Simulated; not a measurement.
# O₂ on a two-dimensional sheet of AlP of the honeycomb type: a line through a two-coordinate scan, part 2 of 3

How does the energy of O₂ on a two-dimensional sheet of AlP of the honeycomb type (8 atoms of substrate and one adsorbate in a 2 × 2 cell) vary with height of the O2 axis above the plane of Al1, at distance O9-O10 = 1.130 Å?

DFT PBE+D3(BJ), scalar-relativistic, plane waves, PAW. Earlier steps stand in the parts before.

**6. Grid point (1.130 Å, 2.60 Å)**

The input, input.yaml:

```yaml
crystal:
  lattice:
    - [7.8526112915, -1.0e-10, 0.0]
    - [-3.9263056457, 6.8005608646, 0.0]
    - [0.0, 0.0, 18.0087508995]
  atoms:
    - { symbol: Al, position: [0.1666666667, 0.3333333333, 0.2226001638] }
    - { symbol: Al, position: [0.1666666667, 0.8333333333, 0.2226001638] }
    - { symbol: Al, position: [0.6666666667, 0.3333333333, 0.2226001638] }
    - { symbol: Al, position: [0.6666666667, 0.8333333333, 0.2226001638] }
    - { symbol: P, position: [0.3333333333, 0.1666666667, 0.2221142389] }
    - { symbol: P, position: [0.3333333333, 0.6666666667, 0.2221142389] }
    - { symbol: P, position: [0.8333333333, 0.1666666667, 0.2221142389] }
    - { symbol: P, position: [0.8333333333, 0.6666666667, 0.2221142389] }
    - { symbol: O, position: [0.0947160786, 0.3333333333, 0.3669744191], spin: 1.0 }
    - { symbol: O, position: [0.2386172547, 0.3333333333, 0.3669744191], spin: 1.0 }
basis:
  ecutwfc: 420
kpoints:
  mp_grid: { grid: [6, 6, 1] }
hamiltonian:
  xc: pbe
  pseudopotentials: { kind: paw, paw: { folder: soft_1 } }
  dispersion: d3bj
scf:
  occupations: { method: gaussian, width: 0.05 }
output:
  forces: true
  eigenvalues: true
  populations: true
magnetization:
  spin_polarized: true
efield:
  axis: 3
  dipole_correction: true
  ramp_width: 0.04
```

Started as:

```console
$ dft run input.yaml --threads 1 --pin off --max-ram 3072MiB --backend cpu --events-out ev --progress --plain --runs-dir out
```

What it wrote:

```text
Warning: RAYON_NUM_THREADS=1 ignored (pool sized by the plan → 1); use --threads N
Engine: dft, aarch64-unknown-linux-gnu
Pseudopotentials: kind: paw
Pseudopotential: Al, paw, valence charge 3, recommended cutoff 420 eV (normal), <dir>
Pseudopotential: P, paw, valence charge 5, recommended cutoff 420 eV (normal), <dir>
Pseudopotential: O, paw, valence charge 6, recommended cutoff 420 eV (normal), <dir>
Functional definition: PBE
  parameter kappa = 0.804
  parameter beta = 0.06672455060314922
  exchange = pbe_x(kappa = kappa, mu = beta*pi^2/3)
  correlation = pbe_c(beta = beta)
Crystal: 10 atoms, lattice volume = 961.706 Å³
Basis set: ecut = 420 eV, 18739 PW (Γ), exchange–correlation on 108×108×250 points (8 copies of the dense FFT grid, shifted against one another)
Bands: 33, of which v1, the nominal top of the filled ones, is band 22 counted from 1 (21 counted from 0)
Symmetry: 2 space group operations
k-points: 13 of 36 (time reversal used)
Non-local potential: Al, projectors of the file, l = 0: 2, l = 1: 2, l = 2: 1
Non-local potential: P, projectors of the file, l = 0: 2, l = 1: 2, l = 2: 1
Non-local potential: O, projectors of the file, l = 0: 2, l = 1: 2, l = 2: 1
PAW form: soft (Blöchl's): semilocal exchange-correlation on the pseudo side does not see the compensation charge
PAW one-centre angular grid: Al, 110 points (default); XC on 64 Gauss nodes
PAW one-centre angular grid: P, 110 points (default); XC on 64 Gauss nodes
PAW one-centre angular grid: O, 110 points (default); XC on 64 Gauss nodes
Initial density: superposition of atomic densities (neutral atoms: chi_scale 0, normalization atom)
Starting moments: Σ|m| = 2 μB on 2 of 10 sites
Initial wavefunctions: pseudopotential atomic-orbital guess
Functional: x = pbe(κ = 0.804, μ = 0.2195149727645171), c = pbe(β = 0.06672455060314922)
SCF iter   1: F=—  HF=-6306.638570 eV  |F-HF|=—  |Δ(HF+E_count)|=         —  Δρ=1.64e-2 (↑1.64e-2 ↓1.33e-2)  dr2=9.77e0  dr2_m=4.91e-1  M=2.000 μB ∫|m|=2.014 μB  β_m=1.00  ethr=3.10e-3  p=-0.000 e·Å  D=-4.16e-7 V/Å  ΔV_dip=0.00 eV  dr2_dipole=3.47e-3  V_vac-E_F(+/−)=6.29/6.29 eV  ⟨swp⟩=14.3  Hψ=5978  notcnv=0
efield: sawtooth ramp at fractional position 0.7745 (placed from the atoms, in the widest stretch of the axis that holds none; the zero of the levels goes with the place), width 0.0400; the density the first Hamiltonian is built on has a dipole p = -0.000 e·Å; the dipole correction subtracts the counter field D = -4.16e-7 V/Å, which shifts the + side's vacuum level by +0.00 eV against the − side's; the planar-averaged density in the ramp window peaks in size at 2.6e-7 e/Å³
preconditioner: auto → Resta (q_TF=auto, 1.632 Å⁻¹)  ε∞=1.8  [insulator: Δε(μ)=1.171 eV  Ē_g=8.840 eV  σ=0.050 eV  W_gap=1.00  n_scr=56 (ndim 8)  ℏωp=7.7 eV  f_vac=0.664  D(μ)=0.00/eV (n_scr^D=0)  ε∞_Penn≈1.8  vacuum switching on, ρ_ref=5.7e-3 e/Å³]
spin=Collinear: Resta preconditioning applied to the charge; magnetization (m = ρ↑ − ρ↓) channel mixes plain (no charge-response kernel on spin).
SCF iter   2: F=—  HF=-6304.631183 eV  |F-HF|=—  |Δ(HF+E_count)|=    2.01e0  Δρ=8.16e-3 (↑8.16e-3 ↓7.39e-3)  dr2=2.78e0  dr2_m=1.17e-2  M=2.000 μB ∫|m|=2.040 μB  β_m=1.00  ethr=3.10e-3  p=0.036 e·Å  D=6.79e-3 V/Å  ΔV_dip=-0.12 eV  dr2_dipole=4.30e-4  V_vac-E_F(+/−)=5.64/5.76 eV  ⟨swp⟩=3.0  Hψ=1983  notcnv=0  defer=92  κ⁻¹=1.0e0(r=1)
SCF iter   3: F=—  HF=-6303.964987 eV  |F-HF|=—  |Δ(HF+E_count)|=   6.66e-1  Δρ=3.00e-3 (↑3.00e-3 ↓2.99e-3)  dr2=2.49e-1  dr2_m=5.17e-4  M=2.000 μB ∫|m|=2.047 μB  β_m=0.30  ethr=3.10e-3  p=0.061 e·Å  D=1.14e-2 V/Å  ΔV_dip=-0.21 eV  dr2_dipole=3.60e-4  V_vac-E_F(+/−)=4.91/5.11 eV  ⟨swp⟩=3.0  Hψ=1592  notcnv=0  defer=92  κ⁻¹=1.0e-2(r=2)
SCF iter   4: F=—  HF=-6303.971347 eV  |F-HF|=—  |Δ(HF+E_count)|=   6.36e-3  Δρ=7.12e-4 (↑7.03e-4 ↓7.12e-4)  dr2=1.73e-2  dr2_m=1.28e-4  M=2.000 μB ∫|m|=2.048 μB  β_m=1.00  ethr=5.67e-4  p=0.030 e·Å  D=5.56e-3 V/Å  ΔV_dip=-0.10 eV  dr2_dipole=7.69e-4  V_vac-E_F(+/−)=4.71/4.81 eV  ⟨swp⟩=2.8  Hψ=1712  notcnv=0  defer=97  κ⁻¹=1.3e-3(r=3)
SCF iter   5: F=—  HF=-6303.987132 eV  |F-HF|=—  |Δ(HF+E_count)|=   1.58e-2  Δρ=5.01e-4 (↑5.01e-4 ↓4.90e-4)  dr2=7.74e-3  dr2_m=1.30e-5  M=2.000 μB ∫|m|=2.051 μB  β_m=1.00  ethr=3.94e-5  p=0.038 e·Å  D=7.14e-3 V/Å  ΔV_dip=-0.13 eV  dr2_dipole=2.28e-4  V_vac-E_F(+/−)=4.70/4.82 eV  ⟨swp⟩=1.3  Hψ=957  notcnv=0  defer=97  κ⁻¹=1.2e-4(r=4)
SCF iter   6: F=—  HF=-6303.996526 eV  |F-HF|=—  |Δ(HF+E_count)|=   9.39e-3  Δρ=1.65e-4 (↑1.32e-4 ↓1.65e-4)  dr2=1.15e-3  dr2_m=4.20e-5  M=2.000 μB ∫|m|=2.052 μB  β_m=1.20  ethr=1.76e-5  p=0.052 e·Å  D=9.80e-3 V/Å  ΔV_dip=-0.18 eV  dr2_dipole=1.17e-4  V_vac-E_F(+/−)=4.69/4.86 eV  ⟨swp⟩=2.1  Hψ=1355  notcnv=0  defer=95
Mixer restart at iter 6: flushing history
spin-set hold released at iteration 6 (site moments contracting): the magnetisation degrees of freedom join the quasi-Newton model from the next iteration; the mixer history was flushed
SCF iter   7: F=—  HF=-6304.000721 eV  |F-HF|=—  |Δ(HF+E_count)|=   4.20e-3  Δρ=8.41e-5 (↑8.41e-5 ↓8.18e-5)  dr2=2.13e-4  dr2_m=8.72e-6  M=2.000 μB ∫|m|=2.054 μB  β_m=0.53  ethr=2.61e-6  p=0.045 e·Å  D=8.55e-3 V/Å  ΔV_dip=-0.15 eV  dr2_dipole=1.99e-6  V_vac-E_F(+/−)=4.68/4.84 eV  ⟨swp⟩=2.0  Hψ=1558  notcnv=0  defer=95
density mixer auto → msr1: gapped (density of states about μ 0.24 of a free-electron gas's, 56 screened modes)
SCF iter   8: F=—  HF=-6304.004812 eV  |F-HF|=—  |Δ(HF+E_count)|=   4.09e-3  Δρ=8.89e-5 (↑8.89e-5 ↓4.36e-5)  dr2=1.97e-4  dr2_m=2.31e-5  M=2.000 μB ∫|m|=2.055 μB  β_m=0.55  ethr=4.83e-7  p=0.048 e·Å  D=9.04e-3 V/Å  ΔV_dip=-0.16 eV  dr2_dipole=2.76e-5  V_vac-E_F(+/−)=4.68/4.84 eV  ⟨swp⟩=2.0  Hψ=1361  notcnv=0  defer=95
SCF iter   9: F=—  HF=-6304.005033 eV  |F-HF|=—  |Δ(HF+E_count)|=   2.21e-4  Δρ=6.70e-5 (↑4.65e-5 ↓6.70e-5)  dr2=1.68e-5  dr2_m=2.79e-5  M=2.000 μB ∫|m|=2.055 μB  β_m=0.75  ethr=4.47e-7  p=0.044 e·Å  D=8.26e-3 V/Å  ΔV_dip=-0.15 eV  dr2_dipole=2.18e-6  V_vac-E_F(+/−)=4.67/4.82 eV  ⟨swp⟩=2.1  Hψ=1354  notcnv=0  defer=94
SCF iter  10: F=—  HF=-6304.005068 eV  |F-HF|=—  |Δ(HF+E_count)|=   3.48e-5  Δρ=9.39e-6 (↑8.12e-6 ↓9.39e-6)  dr2=9.64e-7  dr2_m=5.64e-7  M=2.000 μB ∫|m|=2.054 μB  β_m=0.71  ethr=3.82e-8  p=0.045 e·Å  D=8.51e-3 V/Å  ΔV_dip=-0.15 eV  dr2_dipole=5.34e-8  V_vac-E_F(+/−)=4.67/4.82 eV  ⟨swp⟩=2.0  Hψ=1356  notcnv=0  defer=94
SCF iter  11: F=—  HF=-6304.005068 eV  |F-HF|=—  |Δ(HF+E_count)|=   5.56e-7  Δρ=2.08e-6 (↑1.69e-6 ↓2.08e-6)  dr2=1.17e-7  dr2_m=2.33e-8  M=2.000 μB ∫|m|=2.054 μB  β_m=0.70  ethr=2.19e-9  p=0.046 e·Å  D=8.56e-3 V/Å  ΔV_dip=-0.15 eV  dr2_dipole=2.39e-9  V_vac-E_F(+/−)=4.67/4.83 eV  ⟨swp⟩=3.0  Hψ=1354  notcnv=0  defer=94
SCF iter  12: F=-6304.005068 eV  HF=-6304.005068 eV  |F-HF|=6.37e-10  |Δ(HF+E_count)|=   3.47e-8  Δρ=8.39e-7 (↑8.39e-7 ↓7.09e-7)  dr2=1.28e-8  dr2_m=4.18e-9  M=2.000 μB ∫|m|=2.054 μB  ethr=2.27e-10  p=0.045 e·Å  D=8.56e-3 V/Å  ΔV_dip=-0.15 eV  dr2_dipole=3.04e-10  V_vac-E_F(+/−)=4.67/4.83 eV  ⟨swp⟩=19.5  Hψ=5854  notcnv=0
SCF 1 converged in 12 iterations: F = -6304.005068 eV  dr2 = 1.28e-8
SCF converged after 12 iterations
Magnetization: 2.0000 μB (23.0000 up, 21.0000 down)
Absolute magnetization: 2.0538 μB (∫|ρ↑−ρ↓|, with the PAW one-centre terms)
Spin contamination: 0.0045 ħ² per cell (⟨S²⟩ above its minimum at these occupations)
Per-site moments (μB) at R_I (Å): [(-1.8992829237005225e-6, 0.9350840862331391), (0.0017730573996929126, 0.9350840862331397), (0.0014224965681565237, 0.9350840862331393), (0.0017730573996929094, 0.9350840862331393), (0.016926591773860866, 0.9350840862331391), (0.0011413269644399344, 0.9350840862331394), (0.016926591773860824, 0.9350840862331391), (0.0011506207528095775, 0.9350840862331393), (0.4753908847102649, 0.46612500012498337), (0.4753908847102647, 0.46612500012498337)]
Free energy (F): -6304.005068 eV
Harris-Foulkes:  -6304.005068 eV  (|F-HF|=6.37e-10)
Internal energy: -6304.005068 eV  (E = F + TS)
E sigma→0 (E₀):  -6304.005068 eV
Fermi energy:    -2.773374 eV
Dipole field:    D = 0.008568 V/Å  (p = 0.045535 e·Å, saw-weighted, corrected)
Work function:   Φ+ = 4.6713 eV   Φ− = 4.8256 eV
Levels:          The Fermi level and band energies are counted from a zero that moves with the ramp; work functions are not
--- Per-component energies (eV) ---
  E_band       = -419.360331
  E_kinetic    = 695.401604
  E_local      = -7775.472775  (includes V_loc(G=0)·N_el)
  E_nonlocal   = 279.120414
  E_hartree    = 3522.955022
  E_xc         = -577.968153
  E_vxc        = -532.498966  (∫ρ·V_xc dr)
  E_paw        = -4436.574426  (= ΣΔE_a)
  E_vpaw       = -132.042722  (= ΣTr[D̂ρ^β])
  E_aug_tail   = 0.001486  (compensation charges beyond the density's cutoff)
  E_efield     = 0.000195  (sawtooth field / dipole correction)
  E_vefield    = 0.222999  (∫n·V_field dr)
  E_ewald      = 1989.672884
  E_disp       = -1.141320  (pairwise vdW)
  E_smearing   = -0.000000  (= −TS)
  E_closure    = 0.000000  (closes the sum)
  Σ components = -6304.005068   (vs F -6304.005068, Δ=0.00e0)
--- Forces (eV/Å), atoms counted from 1 ---
  atom   1  Al     0.00000000     0.04677900    -0.32249779
  atom   2  Al     0.04393693    -0.01045950    -0.04040241
  atom   3  Al    -0.00000000    -0.00084597    -0.01580800
  atom   4  Al    -0.04393693    -0.01045950    -0.04040241
  atom   5  P      0.07419243    -0.09017947    -0.16033187
  atom   6  P      0.00000000     0.09487164    -0.08599603
  atom   7  P     -0.07419243    -0.09017947    -0.16033187
  atom   8  P     -0.00000000    -0.01043395     0.02341962
  atom   9  O     -9.46381263     0.03545068     0.40113844
  atom  10  O      9.46381263     0.03545068     0.40113844
  max |Σ_I F_I| component: 7.39e-5 eV/Å
--- Band table (eV; the first three rows and the last of 26) ---
  k-point 0 ↑: bands = ["-33.0672", "-18.1436", "-14.0291", "-12.9435", "-12.7522", "-12.6608", "-12.5304", "-12.4679", "-11.9437", "-8.6278", "-8.6188", "-8.5387", "-5.3888", "-5.2899", "-5.2849", "-5.1562", "-4.5925", "-4.3866", "-4.2878", "-4.2103", "-3.6395", "-3.5999", "-3.4143", "-1.0069", "-0.9862", "-0.9794", "-0.9212", "-0.7361", "-0.6761", "-0.3946", "1.1115", "1.2167", "1.2369"]
  k-point 1 ↑: bands = ["-33.0672", "-18.1436", "-13.9698", "-12.9964", "-12.7872", "-12.6686", "-12.5519", "-12.4929", "-11.9424", "-8.5230", "-8.4941", "-8.3257", "-5.5947", "-5.5530", "-5.2944", "-5.0907", "-4.7511", "-4.6209", "-4.3819", "-4.2718", "-3.8077", "-3.6237", "-3.4289", "-0.9187", "-0.6119", "-0.6065", "-0.5687", "-0.5166", "-0.4968", "-0.1730", "1.0973", "1.2768", "1.4793"]
  k-point 2 ↑: bands = ["-33.0672", "-18.1437", "-13.8010", "-13.2033", "-12.8404", "-12.6841", "-12.5749", "-12.5158", "-11.9405", "-8.2929", "-8.2594", "-7.6678", "-6.0932", "-6.0554", "-5.7157", "-5.1677", "-4.8963", "-4.7242", "-4.4065", "-4.3481", "-4.1852", "-3.6529", "-3.4569", "-0.6952", "-0.3876", "-0.3170", "-0.1410", "0.3947", "0.5306", "0.5526", "1.1182", "1.7430", "1.8769"]
  k-point 12 ↓: bands = ["-32.0143", "-16.4390", "-13.5564", "-13.2356", "-12.9600", "-12.4909", "-11.2399", "-10.9393", "-10.8107", "-8.3345", "-7.7197", "-7.2490", "-6.6146", "-6.3261", "-5.7878", "-5.1983", "-4.8906", "-4.7080", "-4.3299", "-4.0056", "-3.4403", "-2.2732", "-2.0834", "-0.5103", "-0.1143", "0.1322", "0.3569", "0.6912", "0.8459", "1.2274", "1.5861", "1.7274", "1.8374"]
--- Löwdin populations: 10 sites ---
  site symbol       q [e]    m [muB]
     0     Al      2.4344    -0.0031
     1     Al      2.4439     0.0081
     2     Al      2.4403     0.0088
     3     Al      2.4439     0.0081
     4      P      5.4653     0.0329
     5      P      5.4805     0.0029
     6      P      5.4653     0.0329
     7      P      5.4774     0.0028
     8      O      5.9390     0.9462
     9      O      5.9390     0.9462
  spilling = 0.010704 (of n_electrons = 44.000000)
```

It took 96 s on 1 thread of Arm Neoverse V2, shared host; peak memory 1.2 GiB.

Read from this run: gap on the mesh 0.96 eV; ionisation potential 5.15 eV (top face), 5.31 eV (bottom face); electron affinity 4.19 eV (top face), 4.35 eV (bottom face); dipole along +c 0.046 e·Å per cell.

**7. Grid point (1.130 Å, 3.00 Å)**

Edit input.yaml of step 6 so:

```diff
@@ -14,4 +14,4 @@
     - { symbol: P, position: [0.8333333333, 0.6666666667, 0.2221142389] }
-    - { symbol: O, position: [0.0947160786, 0.3333333333, 0.3669744191], spin: 1.0 }
-    - { symbol: O, position: [0.2386172547, 0.3333333333, 0.3669744191], spin: 1.0 }
+    - { symbol: O, position: [0.0947160786, 0.3333333333, 0.389185843], spin: 1.0 }
+    - { symbol: O, position: [0.2386172547, 0.3333333333, 0.389185843], spin: 1.0 }
 basis:
```

Started as:

```console
$ dft run input.yaml --threads 1 --pin off --max-ram 3072MiB --backend cpu --events-out ev --progress --plain --runs-dir out
```

What it wrote, shortened:

```text
[...]
SCF converged after 12 iterations
Magnetization: 2.0000 μB (23.0000 up, 21.0000 down)
Absolute magnetization: 2.0470 μB (∫|ρ↑−ρ↓|, with the PAW one-centre terms)
Spin contamination: 0.0043 ħ² per cell (⟨S²⟩ above its minimum at these occupations)
[...]
Free energy (F): -6304.209175 eV
[...]
E sigma→0 (E₀):  -6304.209175 eV
Fermi energy:    -2.693443 eV
[...]
--- Löwdin populations: 10 sites ---
  site symbol       q [e]    m [muB]
     0     Al      2.4508    -0.0002
     1     Al      2.4412     0.0033
     2     Al      2.4385     0.0030
     3     Al      2.4412     0.0033
     4      P      5.4712     0.0112
     5      P      5.4775     0.0001
     6      P      5.4712     0.0112
     7      P      5.4764     0.0007
     8      O      5.9299     0.9771
     9      O      5.9299     0.9771
  spilling = 0.010728 (of n_electrons = 44.000000)
```

Run time: 1.7 min. Hardware: 1 thread of Arm Neoverse V2, shared host; peak memory 1.2 GiB.

From the log: gap on the mesh 1.24 eV; ionisation potential 5.24 eV (top face), 5.34 eV (bottom face); electron affinity 4.00 eV (top face), 4.10 eV (bottom face); dipole along +c 0.029 e·Å per cell.

(Part 2 of 3 ends here.)
